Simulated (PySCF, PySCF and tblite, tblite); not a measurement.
# C₉H₈O₂: conformers and averaged spectra, part 3 of 3

PySCF and tblite. Atoms count from 0. The steps go on from the part before.

### Step 12. Shieldings, conformer 1: wB97X-D/pcSseg-1 in chloroform

What the job is given:

```
{"job": {"xc": "wB97X-D", "basis": "pcSseg-1", "solvent": "chloroform", "grid": 1, "kind": "nmr", "pop": false}, "charge": 0, "multiplicity": 1}
C      4.035900     0.755374     0.107997
C      3.049454     0.031719     0.627294
O      1.809523     0.033672     0.051692
C      0.836158    -0.724316     0.613127
O      1.006169    -1.389422     1.600168
C     -0.439507    -0.629356    -0.136600
C     -1.524623    -1.379193     0.332256
C     -2.743660    -1.330022    -0.334600
C     -2.883961    -0.531717    -1.470886
C     -1.804215     0.216990    -1.940078
C     -0.581566     0.170196    -1.276553
H      3.884395     1.370703    -0.781641
H      5.018851     0.740835     0.579191
H      3.133251    -0.603272     1.512783
H     -1.385447    -1.994390     1.223411
H     -3.589873    -1.916089     0.031027
H     -3.842093    -0.493175    -1.995051
H     -1.916508     0.840945    -2.829610
H      0.270452     0.749821    -1.633619
```

What it wrote:

```text
final grid: 76760 points
cycle   1  E = -497.8135713341  dE =  2.412e+00  |g| = 9.352e-01  |ddm| = 4.267e+00
cycle   2  E = -497.7203500695  dE =  9.322e-02  |g| = 1.247e+00  |ddm| = 1.681e+00
cycle   3  E = -497.9841536461  dE = -2.638e-01  |g| = 1.303e-01  |ddm| = 1.017e+00
cycle   4  E = -497.9866025732  dE = -2.449e-03  |g| = 7.187e-02  |ddm| = 1.289e-01
cycle   5  E = -497.9874890819  dE = -8.865e-04  |g| = 1.151e-02  |ddm| = 6.064e-02
cycle   6  E = -497.9875195384  dE = -3.046e-05  |g| = 4.797e-03  |ddm| = 1.831e-02
cycle   7  E = -497.9875256124  dE = -6.074e-06  |g| = 1.143e-03  |ddm| = 5.213e-03
cycle   8  E = -497.9875262326  dE = -6.202e-07  |g| = 4.976e-04  |ddm| = 2.394e-03
cycle   9  E = -497.9875263218  dE = -8.923e-08  |g| = 1.213e-04  |ddm| = 8.006e-04
cycle  10  E = -497.9875263318  dE = -9.964e-09  |g| = 4.595e-05  |ddm| = 2.883e-04
cycle  11  E = -497.9875263328  dE = -1.039e-09  |g| = 1.358e-05  |ddm| = 9.344e-05
cycle  12  E = -497.9875263330  dE = -1.492e-10  |g| = 6.180e-06  |ddm| = 3.416e-05
converged SCF energy = -497.9875263330

GIAO shielding tensors (ppm)
atom      isotropic    diamagn.    paramagn.     s11        s22        s33       span
  0 C       81.507     255.723    -174.215    -24.045    103.671    164.896    188.941
  1 C       35.798     249.732    -213.934    -82.866     67.122    123.138    206.004
  2 O       95.049     405.589    -310.539    -62.555    113.310    234.394    296.949
  3 C       16.637     251.116    -234.479    -83.081     65.787     67.204    150.285
  4 O      -49.288     404.687    -453.975   -294.158   -194.392    340.686    634.844
  5 C       51.458     262.149    -210.691    -46.770     42.187    158.957    205.727
  6 C       45.171     248.017    -202.847    -67.617     23.159    179.970    247.587
  7 C       49.079     254.495    -205.416    -62.476     32.151    177.564    240.041
  8 C       41.925     254.475    -212.550    -73.591     22.418    176.948    250.538
  9 C       49.352     254.973    -205.621    -62.401     33.011    177.445    239.846
 10 C       46.849     250.828    -203.978    -59.075     20.587    179.036    238.111
 11 H       25.903      31.667      -5.764     23.738     23.833     30.139      6.401
 12 H       26.280      25.432       0.848     24.674     24.741     29.426      4.752
 13 H       23.326      28.995      -5.669     19.387     22.212     28.379      8.992
 14 H       22.804      32.184      -9.380     18.470     22.310     27.632      9.161
 15 H       23.528      28.368      -4.840     19.918     24.176     26.492      6.574
 16 H       23.413      27.937      -4.524     20.197     23.694     26.350      6.153
 17 H       23.568      29.992      -6.424     19.927     24.101     26.674      6.747
 18 H       22.857      33.867     -11.010     17.931     22.548     28.091     10.160
```

It took 64 s on 1 thread of Intel Xeon Platinum 8259CL at 2.50GHz, shared host; peak memory 1.4 GiB.

In short: HOMO -9.16 eV, LUMO -0.01 eV; dipole 2.66 D.

### Step 13. Single-point energy, conformer 1: TPSS/def2-SVP in chloroform

Changed since step 12:

```diff
@@ -1,2 +1,2 @@
-{"job": {"xc": "wB97X-D", "basis": "pcSseg-1", "solvent": "chloroform", "grid": 1, "kind": "nmr", "pop": false}, "charge": 0, "multiplicity": 1}
+{"job": {"xc": "TPSS", "basis": "def2-SVP", "solvent": "chloroform", "kind": "sp"}, "charge": 0, "multiplicity": 1}
 C      4.035900     0.755374     0.107997
```

What it wrote:

```text
coarse grid: 76760 points
cycle   1  E = -497.7460054445  dE =  1.570e+00  |g| = 9.875e-01  |ddm| = 5.458e+00
cycle   2  E = -497.0405331680  dE =  7.055e-01  |g| = 2.069e+00  |ddm| = 3.238e+00
cycle   3  E = -497.8937697194  dE = -8.532e-01  |g| = 4.850e-01  |ddm| = 2.628e+00
cycle   4  E = -497.9419953926  dE = -4.823e-02  |g| = 1.408e-01  |ddm| = 5.733e-01
cycle   5  E = -497.9451248439  dE = -3.129e-03  |g| = 5.434e-02  |ddm| = 1.482e-01
cycle   6  E = -497.9457766809  dE = -6.518e-04  |g| = 1.539e-02  |ddm| = 7.102e-02
cycle   7  E = -497.9458307455  dE = -5.406e-05  |g| = 5.882e-03  |ddm| = 2.236e-02
cycle   8  E = -497.9458396371  dE = -8.892e-06  |g| = 1.527e-03  |ddm| = 7.246e-03
final grid: 166264 points
cycle   9  E = -497.9459768946  dE =  1.736e-06  |g| = 3.058e-03  |ddm| = 5.383e-03
cycle  10  E = -497.9459668326  dE =  1.006e-05  |g| = 7.056e-03  |ddm| = 1.010e-02
cycle  11  E = -497.9459790882  dE = -1.226e-05  |g| = 1.044e-03  |ddm| = 7.175e-03
cycle  12  E = -497.9459793121  dE = -2.239e-07  |g| = 1.620e-04  |ddm| = 9.810e-04
cycle  13  E = -497.9459793187  dE = -6.559e-09  |g| = 1.584e-05  |ddm| = 1.808e-04
cycle  14  E = -497.9459793188  dE = -4.479e-11  |g| = 7.479e-06  |ddm| = 2.149e-05
converged SCF energy = -497.9459793188
```

Run time: 32 s. Hardware: 1 thread of Intel Xeon Platinum 8259CL at 2.50GHz, shared host; peak memory 0.97 GiB.

This run: HOMO -6.06 eV, LUMO -2.25 eV; dipole 2.46 D.

### Step 14. Shieldings, conformer 2: wB97X-D/pcSseg-1 in chloroform

What the job is given:

```
{"job": {"xc": "wB97X-D", "basis": "pcSseg-1", "solvent": "chloroform", "grid": 1, "kind": "nmr", "pop": false}, "charge": 0, "multiplicity": 1}
C      3.936448    -0.773729    -0.270472
C      3.205218     0.219728     0.233270
O      1.886488     0.524651     0.025356
C      1.058321    -0.175332    -0.780304
O      1.385940    -1.138130    -1.421141
C     -0.312727     0.398290    -0.773690
C     -1.275341    -0.221791    -1.578770
C     -2.575940     0.268640    -1.611491
C     -2.920562     1.380053    -0.841177
C     -1.963200     2.000393    -0.038050
C     -0.660133     1.513039    -0.002251
H      3.542250    -1.514371    -0.962673
H      4.981490    -0.827419     0.039870
H      3.622226     0.953617     0.927017
H     -0.976443    -1.089526    -2.171017
H     -3.326064    -0.216352    -2.240323
H     -3.942839     1.765328    -0.866635
H     -2.234523     2.870006     0.563753
H      0.096317     1.989536     0.622701
```

What it wrote:

```text
final grid: 76760 points
cycle   1  E = -497.8097563140  dE =  2.409e+00  |g| = 9.282e-01  |ddm| = 4.252e+00
cycle   2  E = -497.7170480526  dE =  9.271e-02  |g| = 1.241e+00  |ddm| = 1.650e+00
cycle   3  E = -497.9790625926  dE = -2.620e-01  |g| = 1.337e-01  |ddm| = 1.010e+00
cycle   4  E = -497.9816893695  dE = -2.627e-03  |g| = 7.017e-02  |ddm| = 1.292e-01
cycle   5  E = -497.9825408941  dE = -8.515e-04  |g| = 1.244e-02  |ddm| = 6.135e-02
cycle   6  E = -497.9825755669  dE = -3.467e-05  |g| = 5.179e-03  |ddm| = 1.810e-02
cycle   7  E = -497.9825827246  dE = -7.158e-06  |g| = 1.109e-03  |ddm| = 5.747e-03
cycle   8  E = -497.9825833517  dE = -6.270e-07  |g| = 5.358e-04  |ddm| = 2.327e-03
cycle   9  E = -497.9825834540  dE = -1.023e-07  |g| = 1.214e-04  |ddm| = 8.398e-04
cycle  10  E = -497.9825834649  dE = -1.097e-08  |g| = 4.745e-05  |ddm| = 2.918e-04
cycle  11  E = -497.9825834662  dE = -1.216e-09  |g| = 1.534e-05  |ddm| = 9.922e-05
cycle  12  E = -497.9825834664  dE = -1.992e-10  |g| = 8.104e-06  |ddm| = 3.855e-05
converged SCF energy = -497.9825834664

GIAO shielding tensors (ppm)
atom      isotropic    diamagn.    paramagn.     s11        s22        s33       span
  0 C       74.981     255.309    -180.328    -33.615     95.213    163.346    196.961
  1 C       31.713     245.324    -213.611    -80.035     74.959    100.215    180.250
  2 O      105.690     406.590    -300.901    -77.444    125.970    268.542    345.987
  3 C       13.924     252.821    -238.897    -84.131     60.852     65.051    149.182
  4 O      -74.719     406.576    -481.295   -341.072   -195.942    312.857    653.929
  5 C       49.903     262.290    -212.387    -47.614     40.293    157.031    204.645
  6 C       45.668     248.716    -203.048    -66.984     23.322    180.667    247.651
  7 C       49.122     254.630    -205.507    -62.514     32.450    177.431    239.946
  8 C       42.433     254.498    -212.065    -72.954     23.214    177.039    249.993
  9 C       49.467     254.840    -205.373    -62.295     33.325    177.370    239.665
 10 C       47.370     249.983    -202.613    -58.044     21.837    178.317    236.361
 11 H       24.510      32.082      -7.572     20.057     24.093     29.382      9.325
 12 H       26.166      24.992       1.174     24.726     25.076     28.695      3.970
 13 H       24.648      28.255      -3.607     20.489     25.804     27.652      7.164
 14 H       22.800      32.653      -9.853     18.455     22.294     27.652      9.197
 15 H       23.536      28.689      -5.153     19.915     24.166     26.527      6.611
 16 H       23.444      27.910      -4.466     20.235     23.740     26.356      6.121
 17 H       23.616      29.611      -5.995     20.021     24.161     26.665      6.644
 18 H       22.981      33.098     -10.117     18.311     22.433     28.200      9.889
```

It took 63 s on 1 thread of Intel Xeon Platinum 8259CL at 2.50GHz, shared host; peak memory 1.4 GiB.

This run: HOMO -9.18 eV, LUMO 0.04 eV; dipole 2.78 D.

### Step 15. Single-point energy, conformer 2: TPSS/def2-SVP in chloroform

Changed since step 14:

```diff
@@ -1,2 +1,2 @@
-{"job": {"xc": "wB97X-D", "basis": "pcSseg-1", "solvent": "chloroform", "grid": 1, "kind": "nmr", "pop": false}, "charge": 0, "multiplicity": 1}
+{"job": {"xc": "TPSS", "basis": "def2-SVP", "solvent": "chloroform", "kind": "sp"}, "charge": 0, "multiplicity": 1}
 C      3.936448    -0.773729    -0.270472
```

What it wrote:

```text
coarse grid: 76760 points
cycle   1  E = -497.7429579985  dE =  1.570e+00  |g| = 9.787e-01  |ddm| = 5.440e+00
cycle   2  E = -497.0486460152  dE =  6.943e-01  |g| = 2.048e+00  |ddm| = 3.173e+00
cycle   3  E = -497.8893629766  dE = -8.407e-01  |g| = 4.834e-01  |ddm| = 2.600e+00
cycle   4  E = -497.9373231665  dE = -4.796e-02  |g| = 1.347e-01  |ddm| = 5.800e-01
cycle   5  E = -497.9400363561  dE = -2.713e-03  |g| = 5.701e-02  |ddm| = 1.447e-01
cycle   6  E = -497.9407224351  dE = -6.861e-04  |g| = 1.798e-02  |ddm| = 7.217e-02
cycle   7  E = -497.9408018127  dE = -7.938e-05  |g| = 6.021e-03  |ddm| = 2.444e-02
cycle   8  E = -497.9408110502  dE = -9.238e-06  |g| = 1.366e-03  |ddm| = 7.034e-03
final grid: 166264 points
cycle   9  E = -497.9409655266  dE =  1.194e-06  |g| = 2.661e-03  |ddm| = 5.331e-03
cycle  10  E = -497.9409583227  dE =  7.204e-06  |g| = 6.166e-03  |ddm| = 8.895e-03
cycle  11  E = -497.9409670311  dE = -8.708e-06  |g| = 1.043e-03  |ddm| = 6.423e-03
cycle  12  E = -497.9409672584  dE = -2.273e-07  |g| = 1.065e-04  |ddm| = 9.657e-04
cycle  13  E = -497.9409672613  dE = -2.882e-09  |g| = 1.399e-05  |ddm| = 1.115e-04
cycle  14  E = -497.9409672613  dE = -3.593e-11  |g| = 7.298e-06  |ddm| = 2.015e-05
converged SCF energy = -497.9409672613
```

Run time: 31 s. Hardware: 1 thread of Intel Xeon Platinum 8259CL at 2.50GHz, shared host; peak memory 1 GiB.

This run: HOMO -6.10 eV, LUMO -2.22 eV; dipole 2.59 D.

### Step 16. The ensemble: properties at wB97X-D/pcSseg-1 in chloroform

What the job is given:

```
{"job": {"study": "conf", "smiles": "C=COC(=O)c1ccccc1", "search": {"seed": 2101, "n_embed": 150, "ff_keep": 22, "window": 3.0, "nmax": 7, "temps": [200, 250, 298.15, 350, 400], "t_ref": 298.15, "order": 0.0005, "geom": true}, "level": {"nmr": {"xc": "wB97X-D", "basis": "pcSseg-1", "solvent": "chloroform", "grid": 1}, "sp": {"xc": "TPSS", "basis": "def2-SVP", "solvent": "chloroform"}, "change": "wB97X-D/pcSseg-1; solvent chloroform; energies TPSS/def2-SVP; grid level 1", "top": 4}, "kind": "conf"}, "charge": 0, "multiplicity": 1}
C      4.035900     0.755374     0.107997
C      3.049454     0.031719     0.627294
O      1.809523     0.033672     0.051692
C      0.836158    -0.724316     0.613127
O      1.006169    -1.389422     1.600168
C     -0.439507    -0.629356    -0.136600
C     -1.524623    -1.379193     0.332256
C     -2.743660    -1.330022    -0.334600
C     -2.883961    -0.531717    -1.470886
C     -1.804215     0.216990    -1.940078
C     -0.581566     0.170196    -1.276553
H      3.884395     1.370703    -0.781641
H      5.018851     0.740835     0.579191
H      3.133251    -0.603272     1.512783
H     -1.385447    -1.994390     1.223411
H     -3.589873    -1.916089     0.031027
H     -3.842093    -0.493175    -1.995051
H     -1.916508     0.840945    -2.829610
H      0.270452     0.749821    -1.633619
```

What it wrote:

```text
conformer  sym    E(xTB)   E(DFT)   G(298.15 K)  weight  dipole/D
    1     Cs      0.000    0.000    0.000   0.9921    2.455
    2     Cs      1.473    2.873    2.863   0.0079    2.589

mean shielding (ppm) by class
class atoms           200 K      250 K   298.15 K      350 K      400 K
  0 C  0             81.502     81.487     81.456     81.403     81.335
  1 C  1             35.795     35.785     35.766     35.733      35.69
  2 O  2             95.057     95.083     95.133     95.219     95.329
  3 C  3             16.635     16.628     16.615     16.593     16.565
  4 O  4            -49.307    -49.368    -49.489    -49.694    -49.957
  5 C  5             51.457     51.453     51.446     51.433     51.417
  6 C  6,10           46.01     46.012     46.014     46.018     46.023
  7 C  7,9           49.216     49.216     49.216     49.217     49.218
  8 C  8             41.926     41.927     41.929     41.933     41.939
  9 H  11            25.902     25.899     25.892     25.881     25.867
 10 H  12             26.28      26.28     26.279     26.278     26.277
 11 H  13            23.327      23.33     23.336     23.347      23.36
 12 H  14,18          22.83     22.831     22.831     22.831     22.832
 13 H  15,17         23.548     23.548     23.548     23.548     23.549
 14 H  16            23.414     23.414     23.414     23.414     23.414
```

Run time: 3.2 min. Hardware: 1 thread of Intel Xeon Platinum 8259CL at 2.50GHz, shared host. This counts the runs that the step sums up.

Against the first level, at 298 K (shifts, ppm; largest changes first):

| atoms | WP04/pcSseg-1 in chloroform | wB97X-D/pcSseg-1 in chloroform | change |
| --- | --- | --- | --- |
| O4 | 377.7 | 389.1 | +11.4 |
| O2 | 249.5 | 244.5 | -5.0 |
| C8 | 141.4 | 143.3 | +2.0 |
| C6, C10 | 137.8 | 139.3 | +1.5 |
| C7, C9 | 134.6 | 136.1 | +1.5 |
| C0 | 103.1 | 103.8 | +0.7 |
| C5 | 133.4 | 133.8 | +0.4 |
| C1 | 149.1 | 149.5 | +0.4 |
| H14, H18 | 8.16 | 8.53 | +0.37 |
| H16 | 7.58 | 7.95 | +0.36 |

Weights: from PBE0/def2-SVPD in chloroform energies 1: 100 %, 2: 0 %; from TPSS/def2-SVP in chloroform energies 1: 99 %, 2: 1 % (with a dispersion term where the level has one and the same thermal terms, so they don't follow from the SCF energies alone). Times: 6.7 min and 3.2 min.

### Step 17. What came out

What follows sums up all 3 parts.

| quantity | value |
| --- | --- |
| conformers | 2; the first in weight is no. 1 (Cs), 100 % at 298 K |
| root-mean-square dipole | 2.89 D |
| averaged 13C shifts (WP04/pcSseg-1 in chloroform) | 168.4, 149.1, 141.4, 137.8, 134.6, 133.4, 103.1 ppm |
| averaged 1H shifts (WP04/pcSseg-1 in chloroform) | 8.16, 7.76, 7.58, 7.46, 5.20, 4.88 ppm |

In words: At 298 K conformer 1 holds 100 % of the ensemble (100 % at 200 K, 99 % at 400 K). Against 3 measured 1H shifts the average misses by 0.20 ppm, the leading conformer alone by 0.20 ppm. Vibration is missing from the shifts, so part of that gap is not the functional's. Going from WP04/pcSseg-1 in chloroform to wB97X-D/pcSseg-1 in chloroform moves O4 most, by 11.4 ppm; the energies behind both averages, dispersion terms included where typed, rank the same conformer first.
